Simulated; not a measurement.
# LiY3: a listed cell, distorted in several ways

Program: an electronic-structure code. Level of theory: DFT PBE, scalar-relativistic, plane waves, PAW. These are calculated values, not measurements.

## (1) The structure to begin with

It takes space group Pm-3m (No. 221, cubic). The conventional cell has a = 4.920 Å, b = 4.920 Å, c = 4.920 Å, α = 90.00°, β = 90.00°, γ = 90.00°. Li (site symmetry m-3m) has 12 Y at 3.48 Å as nearest neighbours. Around Y (site symmetry 4/mmm) lie 4 Li at 3.48 Å and 8 Y at 3.48 Å.

Coordinates:

```cif
data_structure
_symmetry_space_group_name_H-M 'P 1'
_symmetry_Int_Tables_number 1
_cell_length_a 4.9197
_cell_length_b 4.9197
_cell_length_c 4.9197
_cell_angle_alpha 90.000
_cell_angle_beta 90.000
_cell_angle_gamma 90.000
_cell_volume 119.07
loop_
_atom_site_label
_atom_site_type_symbol
_atom_site_fract_x
_atom_site_fract_y
_atom_site_fract_z
_atom_site_occupancy
Li1 Li 0.00000 0.00000 0.00000 1
Y1 Y 0.50000 0.50000 0.00000 1
Y2 Y 0.50000 0.00000 0.50000 1
Y3 Y 0.00000 0.50000 0.50000 1
```

The structure comes from the Materials Project (structure only).

## (2) Substitution of an element: Y → Sc, probe on a coarse mesh

What differs from the listed cell: Sc takes all sites of Y, and lengths are scaled by 0.948 as a first guess of the size; strain xx, yy, zz, yz, xz, xy = +4.4, +4.4, +4.4, +0.0, +0.0, +0.0 %.

input.yaml reads:

```yaml
crystal:
  lattice:
    - [4.8729975538, 0.0, 0.0]
    - [0.0, 4.8729975538, 0.0]
    - [0.0, 0.0, 4.8729975538]
  atoms:
    - { symbol: Li, position: [0.0, 0.0, 0.0] }
    - { symbol: Sc, position: [0.5, 0.5, 0.0] }
    - { symbol: Sc, position: [0.5, 0.0, 0.5] }
    - { symbol: Sc, position: [0.0, 0.5, 0.5] }
basis:
  ecutwfc: 420
kpoints:
  mp_grid: { grid: [4, 4, 4] }
hamiltonian:
  xc: pbe
scf:
  occupations: { method: gaussian, width: 0.1 }
output:
  forces: true
  stress: true
  eigenvalues: true
```

On the command line:

```sh
dft run input.yaml --threads 1 --pin off --max-ram 1331MiB --backend cpu --events-out ev --progress --plain --runs-dir out
```

**Question.** How long does this run take on 1 thread of an x86-64 CPU, shared host, and how much memory does it need?

About 3.6 s, with a peak of 0.37 GiB.
